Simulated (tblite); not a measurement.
**C4H12Si (tetramethylsilane) at GFN2-xTB**

What is the electrostatic solvation energy at fixed shape (ddCPCM, ε = 2.38) of C4H12Si (tetramethylsilane) at GFN2-xTB? 

The calculation is run with tblite 0.8.0.

4 further runs of the same task are left out: 1 that didn't finish, 3 set aside as unsound or not needed.

**1. The system as given**

C4H12Si: 17 atoms, total charge 0, spin state singlet. SMILES: `C[Si](C)(C)C`. The coordinates come from a GFN2-xTB relaxation.

Bond lengths: C1–Si2 1.909 Å, Si2–C3 1.909 Å, Si2–C4 1.909 Å, Si2–C5 1.909 Å, C1–H6 1.086 Å, C1–H7 1.086 Å, C1–H8 1.086 Å, C3–H9 1.086 Å, C3–H10 1.086 Å, C3–H11 1.086 Å, C4–H12 1.086 Å, C4–H13 1.086 Å, C4–H14 1.086 Å, C5–H15 1.086 Å, C5–H16 1.086 Å, C5–H17 1.086 Å. Some angles: C1–Si2–C3 109.5°, C1–Si2–C4 109.4°, C1–Si2–C5 109.5°, C3–Si2–C4 109.4°, C3–Si2–C5 109.5°, C4–Si2–C5 109.6°, Si2–C1–H6 111.4°, Si2–C1–H7 111.4°, Si2–C1–H8 111.3°, Si2–C3–H9 111.4°.

**2. A calculation of the kind “dissociation” at GFN2-xTB**

xtb_job.py

```python
import json
import numpy as np
from tblite.interface import Calculator
from tblite.interface import symbols_to_numbers

geometry = """
C     -0.375850     0.872220    -1.655880
Si    -0.000640     0.000450     0.000860
C      1.650190     0.652030     0.704300
C      0.131420    -1.882010    -0.289990
C     -1.406410     0.358090     1.242380
H     -0.454890     1.947720    -1.529400
H     -1.311340     0.524280    -2.083490
H      0.405760     0.685710    -2.386350
H      1.900210     0.165480     1.642360
H      1.606810     1.720680     0.892120
H      2.470870     0.474510     0.015710
H      0.343690    -2.411910     0.633680
H      0.925640    -2.118230    -0.991930
H     -0.792050    -2.286070    -0.693810
H     -2.362380     0.000140     0.872070
H     -1.224050    -0.125960     2.197140
H     -1.506980     1.422890     1.430230
"""
lines = [l.split() for l in geometry.strip().splitlines()]
symbols = [l[0] for l in lines]
numbers = np.array(symbols_to_numbers(symbols))
positions = np.array([l[1:4] for l in lines], float) / 0.52917721

def run(atoms, charge, uhf):
    calculator = Calculator("GFN2-xTB", numbers[atoms], positions[atoms], charge=charge, uhf=uhf)
    calculator.set("verbosity", 0)
    calculator.add("spin-polarization", 1.0)
    return calculator.singlepoint()

res = run(list(range(len(numbers))), 0, 0)
a, b = [0, 1, 2, 4, 5, 6, 7, 8, 9, 10, 14, 15, 16], [3, 11, 12, 13]  # atoms on either side of the bond
channels = [[0, 1, 0, 1], [1, 0, -1, 0], [-1, 0, 1, 0]]  # charge and unpaired electrons of a, then of b
print(f"whole molecule: E = {res.get('energy'):.8f} Eh")
print("fragment a:", " ".join(symbols[i] for i in a), "  fragment b:", " ".join(symbols[i] for i in b))
de = []
for qa, na, qb, nb in channels:
    ea, eb = run(a, qa, na).get("energy"), run(b, qb, nb).get("energy")
    de.append(float(ea + eb - res.get("energy")))
    print(f"a({qa:+d}, {na}) + b({qb:+d}, {nb}): E(a) = {ea:.6f}, E(b) = {eb:.6f} Eh, snapping energy {de[-1] * 27.211386:.3f} eV")
out = {k: np.asarray(res.get(k)).tolist() for k in ("energy", "gradient", "charges", "dipole", "orbital-energies", "orbital-occupations")}
out.update(symbols=symbols, positions=(positions * 0.529177210903).tolist(), snap=de)
json.dump(out, open("results.json", "w"))
```

The run is started by

```sh
$ python xtb_job.py
```

Output:

```text
whole molecule: E = -16.38698502 Eh
fragment a: C Si C C H H H H H H H H H   fragment b: C H H H
a(+0, 1) + b(+0, 1): E(a) = -12.664673, E(b) = -3.563775 Eh, snapping energy 4.314 eV
a(+1, 0) + b(-1, 0): E(a) = -12.274953, E(b) = -3.712934 Eh, snapping energy 10.860 eV
a(-1, 0) + b(+1, 0): E(a) = -12.830392, E(b) = -2.987779 Eh, snapping energy 15.478 eV
```

Wall time 0.4 s (1 thread of Intel Xeon at 2.50GHz (Skylake/Cascade Lake), shared host).

**3. A calculation of the kind “dissociation” at GFN2-xTB (ddCPCM ε = 2.38)**

molecule.sdf

```

     RDKit          3D

 17 16  0  0  0  0  0  0  0  0999 V2000
   -0.3758    0.8722   -1.6559 C   0  0  0  0  0  0  0  0  0  0  0  0
   -0.0006    0.0004    0.0009 Si  0  0  0  0  0  4  0  0  0  0  0  0
    1.6502    0.6520    0.7043 C   0  0  0  0  0  0  0  0  0  0  0  0
    0.1314   -1.8820   -0.2900 C   0  0  0  0  0  0  0  0  0  0  0  0
   -1.4064    0.3581    1.2424 C   0  0  0  0  0  0  0  0  0  0  0  0
   -0.4549    1.9477   -1.5294 H   0  0  0  0  0  0  0  0  0  0  0  0
   -1.3113    0.5243   -2.0835 H   0  0  0  0  0  0  0  0  0  0  0  0
    0.4058    0.6857   -2.3864 H   0  0  0  0  0  0  0  0  0  0  0  0
    1.9002    0.1655    1.6424 H   0  0  0  0  0  0  0  0  0  0  0  0
    1.6068    1.7207    0.8921 H   0  0  0  0  0  0  0  0  0  0  0  0
    2.4709    0.4745    0.0157 H   0  0  0  0  0  0  0  0  0  0  0  0
    0.3437   -2.4119    0.6337 H   0  0  0  0  0  0  0  0  0  0  0  0
    0.9256   -2.1182   -0.9919 H   0  0  0  0  0  0  0  0  0  0  0  0
   -0.7920   -2.2861   -0.6938 H   0  0  0  0  0  0  0  0  0  0  0  0
   -2.3624    0.0001    0.8721 H   0  0  0  0  0  0  0  0  0  0  0  0
   -1.2240   -0.1260    2.1971 H   0  0  0  0  0  0  0  0  0  0  0  0
   -1.5070    1.4229    1.4302 H   0  0  0  0  0  0  0  0  0  0  0  0
  2  1  1  0
  3  2  1  0
  4  2  1  0
  5  2  1  0
  6  1  1  0
  7  1  1  0
  8  1  1  0
  9  3  1  0
 10  3  1  0
 11  3  1  0
 12  4  1  0
 13  4  1  0
 14  4  1  0
 15  5  1  0
 16  5  1  0
 17  5  1  0
M  END
$$$$
```

script.py

```python
import json
import numpy as np
from tblite.interface import Calculator
from rdkit import Chem

mol = Chem.MolFromMolFile("molecule.sdf", removeHs=False, sanitize=False)
symbols = [a.GetSymbol() for a in mol.GetAtoms()]
numbers = np.array([a.GetAtomicNum() for a in mol.GetAtoms()])
positions = mol.GetConformer().GetPositions() / 0.529177210903

def run(atoms, charge, uhf):
    xtb = Calculator("GFN2-xTB", numbers[atoms], positions[atoms], charge=charge, uhf=uhf)
    xtb.set("verbosity", 0)
    xtb.add("spin-polarization", 1.0)
    xtb.add("ddX-solvation", 2.38, "cpcm")
    return xtb.singlepoint()

sp = run(list(range(len(numbers))), 0, 0)
a, b = [0, 1, 2, 3, 4, 5, 6, 7, 8, 9, 10, 11, 12, 13, 14, 16], [15]  # atoms on either side of the bond
channels = [[0, 1, 0, 1], [1, 0, -1, 0]]  # charge and unpaired electrons of a, then of b
print(f"whole molecule: E = {sp.get('energy'):.8f} Eh")
print("fragment a:", " ".join(symbols[i] for i in a), "  fragment b:", " ".join(symbols[i] for i in b))
de = []
for qa, na, qb, nb in channels:
    ea, eb = run(a, qa, na).get("energy"), run(b, qb, nb).get("energy")
    de.append(float(ea + eb - sp.get("energy")))
    print(f"a({qa:+d}, {na}) + b({qb:+d}, {nb}): E(a) = {ea:.6f}, E(b) = {eb:.6f} Eh, snapping energy {de[-1] * 27.211386:.3f} eV")
out = {k: np.asarray(sp.get(k)).tolist() for k in ("energy", "gradient", "charges", "dipole", "orbital-energies", "orbital-occupations")}
out.update(symbols=symbols, positions=(positions * 0.529177210903).tolist(), snap=de)
json.dump(out, open("results.json", "w"))
```

The run is started by

```sh
$ python script.py
```

Output:

```text
whole molecule: E = -16.38729056 Eh
fragment a: C Si C C C H H H H H H H H H H H   fragment b: H
a(+0, 1) + b(+0, 1): E(a) = -15.790821, E(b) = -0.429295 Eh, snapping energy 4.549 eV
a(+1, 0) + b(-1, 0): E(a) = -15.367489, E(b) = -0.728760 Eh, snapping energy 7.920 eV
```

Run time: 3.3 s. Hardware: 1 thread of Intel Xeon at 2.50GHz (Skylake/Cascade Lake), shared host.

**4. What came out**

Level: GFN2-xTB.

```
                                        quantity         value
                         gas phase: total energy  -16.38699 Eh
                        gas phase: dipole moment        0.00 D
                          gas phase: HOMO energy     -10.61 eV
                          gas phase: LUMO energy      -3.30 eV
                        gas phase: HOMO–LUMO gap       7.31 eV
             gas phase: largest force on an atom    0.009 eV/Å
                  ddCPCM, ε = 2.38: total energy  -16.38729 Eh
                 ddCPCM, ε = 2.38: dipole moment        0.00 D
                   ddCPCM, ε = 2.38: HOMO energy     -10.57 eV
                   ddCPCM, ε = 2.38: LUMO energy      -3.26 eV
                 ddCPCM, ε = 2.38: HOMO–LUMO gap       7.32 eV
      ddCPCM, ε = 2.38: largest force on an atom    0.007 eV/Å
energy change from gas to solvent at fixed shape     -0.008 eV
```

**Reading.** The solvent model (ddCPCM, ε = 2.38) lowers the energy by 0.01 eV (−0.8 kJ/mol) at the same shape. It holds the electrostatic part alone, without cavity or dispersion terms. Mulliken charges (gas phase) run from -0.21 on C1 to +0.48 on Si2.
